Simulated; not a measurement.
**Ba2CoH (element-swapped structure): how the settings move a single-point run**

Question: which choices in the input matter for Ba2CoH (element-swapped structure)?

Method: reference: DFT PBE, plane waves, PAW, scalar-relativistic, no spin polarisation.

### 1 The starting structure

The structure is trigonal, space group R-3m (No. 166). Conventional cell: a = 4.058 Å, b = 4.058 Å, c = 20.655 Å, α = 90.00°, β = 90.00°, γ = 120.00°. Co (site symmetry -3m) is surrounded by 6 Ba at 2.79 Å. Around Ba (site symmetry 3m) lie 3 Co at 2.79 Å and 3 H at 3.03 Å. H (site symmetry -3m) has 6 Ba at 3.03 Å as nearest neighbours.

Structure file:

```cif
data_structure
_symmetry_space_group_name_H-M 'P 1'
_symmetry_Int_Tables_number 1
_cell_length_a 4.0578
_cell_length_b 4.0578
_cell_length_c 7.2727
_cell_angle_alpha 106.199
_cell_angle_beta 90.000
_cell_angle_gamma 120.000
_cell_volume 98.18
loop_
_atom_site_label
_atom_site_type_symbol
_atom_site_fract_x
_atom_site_fract_y
_atom_site_fract_z
_atom_site_occupancy
Co1 Co 0.50000 0.00000 0.50000 1
Ba1 Ba 0.24004 0.48008 0.72012 1
Ba2 Ba 0.75996 0.51992 0.27988 1
H1 H 0.00000 0.00000 0.00000 1
```

### 2 Baseline

The input, input.yaml:

```yaml
crystal:
  lattice:
    - [4.057812, 0.0, 0.0]
    - [-2.028906, 3.51417, 0.0]
    - [0.0, -2.342776, 6.884975]
  atoms:
    - { symbol: Co, position: [0.5, 0.0, 0.5] }
    - { symbol: Ba, position: [0.24004, 0.48008, 0.72012] }
    - { symbol: Ba, position: [0.75996, 0.51992, 0.27988] }
    - { symbol: H, position: [0.0, 0.0, 0.0] }
  symmetry: { tolerance: 0.0003 }
kpoints:
  mp_grid: { grid: [5, 5, 5], shift: [0, 0, 0] }
magnetization:
  spin_polarized: false
scf:
  occupations: { method: fermi_dirac, width: 0.0175 }
hamiltonian:
  pseudopotentials: { kind: paw }
  xc: pbe
basis:
  ecutwfc: 420
output:
  forces: true
  stress: true
  eigenvalues: true
```

On the command line:

```
> dft run input.yaml --threads 1 --pin off --max-ram 2560MiB --backend cpu --events-out ev --progress --plain --runs-dir out
```

The program printed (excerpt; [...] marks lines left out):

```text
Warning: crystal.lattice misses the space group found at crystal.symmetry.tolerance 3.0e-4 in a digit that the deck types, which is why this is a warning: making the lattice exact moves one of its numbers by a whole unit of that number's last typed decimal, or more. The operation that it [...]
Warning: RAYON_NUM_THREADS=1 ignored (pool sized by the plan → 1); use --threads N
[...]
Pseudopotentials: kind: paw
Pseudopotential: Co, paw, valence charge 17, recommended cutoff 420 eV (normal), Co.paw
Pseudopotential: Ba, paw, valence charge 10, recommended cutoff 420 eV (normal), Ba.paw
Pseudopotential: H, paw, valence charge 1, recommended cutoff 420 eV (normal), H.paw
Functional definition: PBE
[...]
Crystal: 4 atoms, lattice volume = 98.179 Å³
Basis set: ecut = 420 eV, 1919 PW (Γ), exchange–correlation on 60×60×100 points (8 copies of the dense FFT grid, shifted against one another)
Bands: 23, of which v1, the nominal top of the filled ones, is band 19 counted from 1 (18 counted from 0)
Symmetry: 12 space group operations
Space group: R-3m (ITA 166), of the structure as read, at distance tolerance 1.4e-3 Å
k-points: 19 of 125
[...]
SCF iter   1: F=—  HF=-17039.550926 eV  |F-HF|=—  |Δ(HF+E_count)|=         —  Δρ=3.14e-2  dr2=1.06e0  ethr=1.77e-3  ⟨swp⟩=6.3  Hψ=2492  notcnv=0
[...]
SCF iter   9: F=-17039.486208 eV  HF=-17039.486208 eV  |F-HF|=1.01e-9  |Δ(HF+E_count)|=   1.01e-8  Δρ=2.13e-6  dr2=2.98e-9  ethr=2.63e-10  ⟨swp⟩=7.2  Hψ=2036  notcnv=0
[...]
SCF converged after 9 iterations
Free energy (F): -17039.486208 eV
[...]
E sigma→0 (E₀):  -17039.484567 eV
Entropy (-TS):   -0.003281 eV (-0.820 meV/atom)
Fermi energy:    9.487813 eV
[...]
--- Forces (eV/Å), atoms counted from 1 ---
  atom   1  Co    -0.00000000    -0.00000000     0.00000000
  atom   2  Ba     0.00000000     0.00000051     1.74559619
  atom   3  Ba    -0.00000000    -0.00000051    -1.74559619
  atom   4  H      0.00000000     0.00000000     0.00000000
[...]
--- Stress (GPa, compression-positive) ---
        6.981530      -0.000000       0.000000
        0.000000       6.981530      -0.000000
        0.000000      -0.000000       6.594262
  P = ⅓ Tr σ = 6.8524 GPa (68.524 kbar)
--- Band table (eV; the first three rows and the last of 19) ---
  k-point 0: bands = ["-83.7055", "-47.0940", "-47.0940", "-47.0579", "-17.8521", "-17.6784", "-3.8742", "-2.8392", "-2.8392", "-2.6154", "-2.6105", "-2.6105", "5.6827", "8.6279", "8.6279", "8.6368", "8.7373", "9.0085", "9.0085", "9.2599", "11.3437", "11.3437", "13.2054"]
[...]
```

Wall time 2.3 s (1 thread of an x86-64 CPU, shared host); peak memory 0.43 GiB.

### 3 Changing settings: occupations.method gaussian, occupations.width 0.01

Changes to input.yaml since step 2:

```diff
@@ -16,3 +16,3 @@
 scf:
-  occupations: { method: fermi_dirac, width: 0.0175 }
+  occupations: { method: gaussian, width: 0.01 }
 hamiltonian:
```

On the command line:

```
> dft run input.yaml --threads 1 --pin off --max-ram 2560MiB --backend cpu --events-out ev --progress --plain --runs-dir out
```

The program printed (excerpt; [...] marks lines left out):

```text
Warning: crystal.lattice misses the space group found at crystal.symmetry.tolerance 3.0e-4 in a digit that the deck types, which is why this is a warning: making the lattice exact moves one of its numbers by a whole unit of that number's last typed decimal, or more. The operation that it [...]
Warning: RAYON_NUM_THREADS=1 ignored (pool sized by the plan → 1); use --threads N
[...]
Pseudopotentials: kind: paw
Pseudopotential: Co, paw, valence charge 17, recommended cutoff 420 eV (normal), Co.paw
Pseudopotential: Ba, paw, valence charge 10, recommended cutoff 420 eV (normal), Ba.paw
Pseudopotential: H, paw, valence charge 1, recommended cutoff 420 eV (normal), H.paw
Functional definition: PBE
[...]
Crystal: 4 atoms, lattice volume = 98.179 Å³
Basis set: ecut = 420 eV, 1919 PW (Γ), exchange–correlation on 60×60×100 points (8 copies of the dense FFT grid, shifted against one another)
Bands: 23, of which v1, the nominal top of the filled ones, is band 19 counted from 1 (18 counted from 0)
Symmetry: 12 space group operations
Space group: R-3m (ITA 166), of the structure as read, at distance tolerance 1.4e-3 Å
k-points: 19 of 125
[...]
SCF iter   1: F=—  HF=-17039.550183 eV  |F-HF|=—  |Δ(HF+E_count)|=         —  Δρ=3.17e-2  dr2=1.09e0  ethr=1.77e-3  ⟨swp⟩=6.3  Hψ=2492  notcnv=0
[...]
SCF iter   8: F=-17039.484272 eV  HF=-17039.484272 eV  |F-HF|=1.40e-8  |Δ(HF+E_count)|=   2.56e-7  Δρ=5.99e-6  dr2=4.49e-8  ethr=2.63e-10  ⟨swp⟩=5.8  Hψ=2128  notcnv=0
[...]
SCF converged after 8 iterations
Free energy (F): -17039.484272 eV
[...]
E sigma→0 (E₀):  -17039.484120 eV
Entropy (-TS):   -0.000303 eV (-0.076 meV/atom)
Fermi energy:    9.463639 eV
[...]
--- Forces (eV/Å), atoms counted from 1 ---
  atom   1  Co    -0.00000000    -0.00000000     0.00000000
  atom   2  Ba     0.00000000     0.00000051     1.74528904
  atom   3  Ba    -0.00000000    -0.00000051    -1.74528904
  atom   4  H      0.00000000     0.00000000     0.00000000
[...]
--- Stress (GPa, compression-positive) ---
        6.966352       0.000000       0.000000
        0.000000       6.966352      -0.000000
        0.000000      -0.000000       6.584775
  P = ⅓ Tr σ = 6.8392 GPa (68.392 kbar)
--- Band table (eV; the first three rows and the last of 19) ---
[... band rows left out ...]
[...]
```

Wall time 2.4 s (1 thread of an x86-64 CPU, shared host); peak memory 0.42 GiB.

Changing the smearing leaves the energy as it was (+0.1 meV/atom). Cost: 8 SCF cycles against 9.

### 4 Variant: occupations.method methfessel_paxton, occupations.width 0.05, hubbard.sites [{species: Co, l: d, u_eff: 8.0}], hubbard.double_counting amf

Changes to input.yaml since step 2:

```diff
@@ -16,3 +16,3 @@
 scf:
-  occupations: { method: fermi_dirac, width: 0.0175 }
+  occupations: { method: methfessel_paxton, width: 0.05 }
 hamiltonian:
@@ -20,2 +20,3 @@
   xc: pbe
+  hubbard: { sites: [{ species: Co, l: d, u_eff: 8.0 }], double_counting: amf }
 basis:
```

On the command line:

```
> dft run input.yaml --threads 1 --pin off --max-ram 2560MiB --backend cpu --events-out ev --progress --plain --runs-dir out
```

The program printed (excerpt; [...] marks lines left out):

```text
Warning: crystal.lattice misses the space group found at crystal.symmetry.tolerance 3.0e-4 in a digit that the deck types, which is why this is a warning: making the lattice exact moves one of its numbers by a whole unit of that number's last typed decimal, or more. The operation that it [...]
Warning: RAYON_NUM_THREADS=1 ignored (pool sized by the plan → 1); use --threads N
Co: projections on atomic orbitals take those of the free atom [Ne] 3s2 3p6 3d7 4s2, of charge +0.00 (hamiltonian.pseudopotentials.projection_atoms); the dataset's partial waves leave at most 1.4e-6 of an orbital's norm unspanned inside its sphere
Ba: projections on atomic orbitals take those of the free atom [Kr 4d10] 5s2 5p6 6s2, of charge +0.00 (hamiltonian.pseudopotentials.projection_atoms); the dataset's partial waves leave at most 9.7e-6 of an orbital's norm unspanned inside its sphere
[...]
SCF converged after 24 iterations
Stability not checked: this state was not tested for a lower state beside it, because cold or Methfessel-Paxton smearing, or corrected tetrahedra, fill the levels in a way that the test cannot read (fill_not_monotonic; see scf.lower_state_search)
Free energy (F): -17039.673673 eV
[...]
E sigma→0 (E₀):  -17039.673567 eV
Entropy (-TS):   -0.000426 eV (-0.107 meV/atom)
Fermi energy:    9.736714 eV
[...]
DFT+U double counting: amf (around mean field; hamiltonian.hubbard.double_counting)
--- Forces (eV/Å), atoms counted from 1 ---
  atom   1  Co    -0.00000000     0.00000000     0.00000000
  atom   2  Ba     0.00000000     0.00000067     2.31754610
  atom   3  Ba    -0.00000000    -0.00000067    -2.31754610
  atom   4  H      0.00000000     0.00000000     0.00000000
[...]
--- Stress (GPa, compression-positive) ---
        9.412207       0.000000       0.000000
        0.000000       9.412207       0.000000
        0.000000       0.000000       9.783012
  P = ⅓ Tr σ = 9.5358 GPa (95.358 kbar)
--- Band table (eV; the first three rows and the last of 19) ---
[... band rows left out ...]
[...]
Occupation matrices written to <dir>
```

Run time: 5.7 s. Hardware: 1 thread, shared host; peak memory 0.45 GiB.

Changing the smearing and Hubbard U moves the energy by -47.2 meV/atom (σ→0 values), and the pressure goes from 6.9 to 9.5 GPa and the largest force goes from 1.75 to 2.32 eV/Å. The U term adds an energy of its own, so the shift says nothing about which run is better. Cost: 24 SCF cycles against 9.

[end of part 1 of 2]
